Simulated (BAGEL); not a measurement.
# UHF/3-21G (density fitting with qzvpp-jkfit) run of C2H2ClSi (SMILES C#C[SiH]Cl)

Aim: the vertical electron affinity of C2H2ClSi at UHF/3-21G (density fitting with qzvpp-jkfit), from 2 runs. 

The calculation is run with BAGEL 1.2.2.

1 further run of the same task is left out (it didn't finish).

### 1 The structure to begin with

The species is C2H2ClSi (6 atoms), meant as a doublet with charge 0. As SMILES, `C#C[SiH]Cl`. Geometry: relaxed at PBE0-D4/def2-TZVP.

Bond lengths: C1–C2 1.209 Å, C2–Si3 1.803 Å, Si3–Cl4 2.050 Å, C1–H5 1.066 Å, Si3–H6 1.483 Å. Angles: C1–C2–Si3 173.7°, C2–Si3–Cl4 110.6°, C2–C1–H5 179.1°, C2–Si3–H6 111.0°, Cl4–Si3–H6 109.1°.

### 2 The energy at UHF/3-21G (density fitting with qzvpp-jkfit)

Input file input.json:

```json
{ "bagel" : [

{
  "title" : "molecule",
  "basis" : "3-21g",
  "df_basis" : "qzvpp-jkfit",
  "angstrom" : true,
  "geometry" : [
    { "atom" : "C", "xyz" : [    0.714800,    0.643200,   -1.492400 ] },
    { "atom" : "C", "xyz" : [    0.338800,    0.173700,   -0.443400 ] },
    { "atom" : "Si", "xyz" : [   -0.056100,   -0.632400,    1.120600 ] },
    { "atom" : "Cl", "xyz" : [   -1.813800,   -1.676600,    0.970900 ] },
    { "atom" : "H", "xyz" : [    1.032800,    1.066900,   -2.417800 ] },
    { "atom" : "H", "xyz" : [   -0.174500,    0.361200,    2.215700 ] }
  ]
},
{ "title" : "uhf", "nopen" : 1 },
{ "title" : "print", "file" : "orbitals.molden", "orbitals" : true }

]}
```

The run is started by

```
$ BAGEL_NUM_THREADS=1 BAGEL input.json > input.out
```

The log of the run:

```text
* using 1 threads per process

  ===============================================================
  ===============================================================

  *** Geometry ***

  { "atom" : "C", "xyz" : [      1.350776,      1.215472,     -2.820227 ] },
  { "atom" : "C", "xyz" : [      0.640239,      0.328245,     -0.837905 ] },
  { "atom" : "Si", "xyz" : [     -0.106014,     -1.195063,      2.117627 ] },
  { "atom" : "Cl", "xyz" : [     -3.427585,     -3.168315,      1.834735 ] },
  { "atom" : "H", "xyz" : [      1.951709,      2.016149,     -4.568980 ] },
  { "atom" : "H", "xyz" : [     -0.329757,      0.682569,      4.187066 ] },

  Number of auxiliary basis functions:      442

  Since a DF basis is specified, we compute 2- and 3-index integrals:
    o Being stored without compression. Storage requirement is 0.008 GB

  Number of basis functions:       48
  Number of electrons      :       45

    * METHOD: MOLECULE                             0.14

  *** Open-shell HF ***

  === Nuclear Repulsion ===
   164.5453537853

      * DIIS with orbital gradients will be used.

  === UHF iteration (3-21g) ===
      0       -821.02918625          0.02953240           0.05
      1       -821.10951112          0.01075992           0.05
      2       -821.11954969          0.00449330           0.05
      3       -821.12131755          0.00175461           0.05
      4       -821.12174150          0.00065531           0.05
      5       -821.12194393          0.00015292           0.05
      6       -821.12208987          0.00008681           0.05
      7       -821.12216985          0.00007603           0.05
      8       -821.12229981          0.00006606           0.05
      9       -821.12261887          0.00004337           0.05
     10       -821.12275687          0.00002995           0.05
     11       -821.12287691          0.00002143           0.05
     12       -821.12296835          0.00001401           0.05
     13       -821.12300103          0.00000889           0.05
     14       -821.12301384          0.00000693           0.05
     15       -821.12302535          0.00000503           0.05
     16       -821.12303045          0.00000324           0.05
     17       -821.12303179          0.00000122           0.05
     18       -821.12303180          0.00000076           0.05
     19       -821.12303183          0.00000042           0.05
     20       -821.12303183          0.00000023           0.05
     21       -821.12303183          0.00000015           0.05
     22       -821.12303183          0.00000006           0.05
     23       -821.12303183          0.00000004           0.05
     24       -821.12303183          0.00000001           0.05
     25       -821.12303183          0.00000001           0.05
    * SCF iteration converged.

    * S^2 (UHF) is 0.8702

    * Permanent dipole moment:
           (   -1.084429,    -0.616997,     0.262155) a.u.

    * METHOD: UHF                                  1.47

    * METHOD: PRINT                                0.01

  ===============================================================
```

Run time: 1.8 s. Hardware: 1 thread of Arm Neoverse V1, shared host.

### 3 The singlet anion at the same level

input.json, as its differences from that of step 2:

```diff
@@ -16,3 +16,3 @@
 },
-{ "title" : "uhf", "nopen" : 1 },
+{ "title" : "hf", "charge" : -1 },
 { "title" : "print", "file" : "orbitals.molden", "orbitals" : true }
```

The run is started by

```
$ BAGEL_NUM_THREADS=1 BAGEL input.json > input.out
```

The log of the run:

```text
* using 1 threads per process

  ===============================================================
  ===============================================================

  *** Geometry ***

  { "atom" : "C", "xyz" : [      1.350776,      1.215472,     -2.820227 ] },
  { "atom" : "C", "xyz" : [      0.640239,      0.328245,     -0.837905 ] },
  { "atom" : "Si", "xyz" : [     -0.106014,     -1.195063,      2.117627 ] },
  { "atom" : "Cl", "xyz" : [     -3.427585,     -3.168315,      1.834735 ] },
  { "atom" : "H", "xyz" : [      1.951709,      2.016149,     -4.568980 ] },
  { "atom" : "H", "xyz" : [     -0.329757,      0.682569,      4.187066 ] },

  Number of auxiliary basis functions:      442

  Since a DF basis is specified, we compute 2- and 3-index integrals:
    o Being stored without compression. Storage requirement is 0.008 GB

  Number of basis functions:       48
  Number of electrons      :       45

    * METHOD: MOLECULE                             0.14

  *** RHF ***

  === Nuclear Repulsion ===
   164.5453537853

      * DIIS with orbital gradients will be used.

  === RHF iteration (3-21g) ===
      0       -821.04993462          0.01582621           0.03
      1       -821.12217864          0.00559443           0.03
      2       -821.13115057          0.00150983           0.03
      3       -821.13209983          0.00070436           0.03
      4       -821.13223006          0.00015279           0.03
      5       -821.13225430          0.00004880           0.03
      6       -821.13225704          0.00002163           0.03
      7       -821.13225762          0.00001205           0.03
      8       -821.13225780          0.00000512           0.03
      9       -821.13225783          0.00000209           0.03
     10       -821.13225783          0.00000119           0.03
     11       -821.13225783          0.00000038           0.03
     12       -821.13225783          0.00000014           0.03
     13       -821.13225783          0.00000006           0.03
     14       -821.13225783          0.00000003           0.03
     15       -821.13225783          0.00000002           0.03
     16       -821.13225783          0.00000001           0.03
     17       -821.13225783          0.00000001           0.03
    * SCF iteration converged.

    * Permanent dipole moment:
           (    0.358079,    -0.719695,     0.843666) a.u.

    * METHOD: HF                                   0.59

    * METHOD: PRINT                                0.01

  ===============================================================
```

Run time: 0.9 s. Hardware: 1 thread of Arm Neoverse V1, shared host.

### 4 What came out

Level: UHF/3-21G (density fitting with qzvpp-jkfit).

| quantity | value |
| --- | --- |
| doublet C2H2ClSi: total energy | -821.12303 Eh |
| doublet C2H2ClSi: dipole moment | 3.24 D |
| doublet C2H2ClSi: ⟨S²⟩ | 0.870 |
| singlet anion: total energy | -821.13226 Eh |
| singlet anion: HOMO energy | -1.11 eV |
| singlet anion: LUMO energy | 8.57 eV |
| singlet anion: HOMO–LUMO gap (to an unbound level, set by the basis) | 9.68 eV |
| vertical electron affinity (to the singlet anion) | 0.251 eV |

**Reading.** At fixed nuclei the extra electron is bound by 0.25 eV (5.8 kcal/mol). The basis has no diffuse functions, so the error can be as large as this value. ⟨S²⟩ (doublet C2H2ClSi) is 0.87 where a pure doublet has 0.75: the reference is spin-contaminated.
